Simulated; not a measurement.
**VN: response to strain**

VN is deformed so: equal xy, yz and zx engineering shear strains of -3 %. What stress and forces result, by LAPW, PAW and all-electron datasets made for the crystal?

Computed with an electronic-structure code (DFT PBEsol, scalar-relativistic, unless a step's input says otherwise).

## (1) The starting structure

The structure is cubic, space group Fm-3m (No. 225). The conventional cell has a = 4.128 Å, b = 4.128 Å, c = 4.128 Å, α = 90.00°, β = 90.00°, γ = 90.00°. V (site symmetry m-3m) is surrounded by 6 N at 2.06 Å. N (site symmetry m-3m) has 6 V at 2.06 Å as nearest neighbours.

Structure file:

```cif
data_structure
_symmetry_space_group_name_H-M 'P 1'
_symmetry_Int_Tables_number 1
_cell_length_a 2.9189
_cell_length_b 2.9189
_cell_length_c 2.9189
_cell_angle_alpha 60.000
_cell_angle_beta 60.000
_cell_angle_gamma 60.000
_cell_volume 17.59
loop_
_atom_site_label
_atom_site_type_symbol
_atom_site_fract_x
_atom_site_fract_y
_atom_site_fract_z
_atom_site_occupancy
V1 V 0.00000 0.00000 0.00000 1
N1 N 0.50000 0.50000 0.50000 1
```

Atoms are numbered in the order of the input: V1, N2.

## (2) After the deformation

Space group Fm-3m before, R-3m after.

## (3) Full-potential LAPW

input.yaml reads:

```yaml
crystal:
  lattice:
    - [-0.06192, 2.03304, 2.03304]
    - [2.03304, -0.06192, 2.03304]
    - [2.03304, 2.03304, -0.06192]
  atoms:
    - { symbol: V, position: [0.0, 0.0, 0.0], spin: 1.5 }
    - { symbol: "N", position: [0.5, 0.5, 0.5] }
magnetization:
  spin_polarized: true
kpoints:
  mp_grid: { grid: [14, 14, 14] }
  band_path:
    path:
      - [0.0, 0.0, 0.0]
      - [0.5, 0.5, 0.5]
      - [0.2579113083, 0.5, 0.7420886917]
      - [-0.2579113083, 0.2579113083, 0.5]
      - [0.0, 0.0, 0.5]
      - [0.0, 0.0, 0.0]
      - [-0.3789556542, 0.0, 0.3789556542]
      - [0.0, 0.3789556542, 0.6210443458]
      - [0.0, 0.5, 0.5]
    npoints: 5
scf:
  occupations: { method: fermi_dirac, width: 0.08 }
hamiltonian:
  xc: pbesol
  pseudopotentials: { kind: all_electron, lapw: { basis_error: 0.001 } }
output:
  forces: true
  stress: true
  eigenvalues: true
```

On the command line:

```bash
dft run input.yaml --threads 1 --pin off --max-ram 3072MiB --backend cpu --events-out ev --progress --plain --runs-dir out
```

## (4) PAW on the default files

input.yaml reads:

```yaml
crystal:
  lattice:
    - [-0.06192, 2.03304, 2.03304]
    - [2.03304, -0.06192, 2.03304]
    - [2.03304, 2.03304, -0.06192]
  atoms:
    - { symbol: V, position: [0.0, 0.0, 0.0], spin: 1.5 }
    - { symbol: "N", position: [0.5, 0.5, 0.5] }
magnetization:
  spin_polarized: true
kpoints:
  mp_grid: { grid: [14, 14, 14] }
scf:
  occupations: { method: fermi_dirac, width: 0.08 }
hamiltonian:
  xc: pbesol
  pseudopotentials: { kind: paw }
output:
  forces: true
  stress: true
  eigenvalues: true
  efg: { contact_densities: true }
```

## (5) Datasets made for this crystal

Changes to input.yaml since step 4:

```diff
@@ -16,3 +16,3 @@
   xc: pbesol
-  pseudopotentials: { kind: paw }
+  pseudopotentials: { kind: all_electron, datasets: crystal }
 output:
```

(Steps that only read results are left out.)

What does the calculation give? Wanted: pressure; largest shear or deviatoric stress.

**Answer**, as computed:

| quantity | value |
| --- | --- |
| pressure | LAPW -12.38, PAW -12.29, crystal datasets -12.38 GPa |
| largest shear or deviatoric stress (LAPW) | 3.77 GPa |

In words: The largest part of the stress beyond the pressure is 3.77 GPa in size; the atoms are carried along and not relaxed. No run of the undeformed cell stands beside it, so the pressure holds what the given cell had before the change. PAW: stress within 0.09 GPa of LAPW. Crystal datasets: stress within 0.01 GPa of LAPW.

Timing: 3 timed runs behind this (inputs of 2 atoms) took 13 s to 1.7 min of wall time each, on one thread of Arm Neoverse V2. The hosts were shared, so the times are rough. The program was a development build.
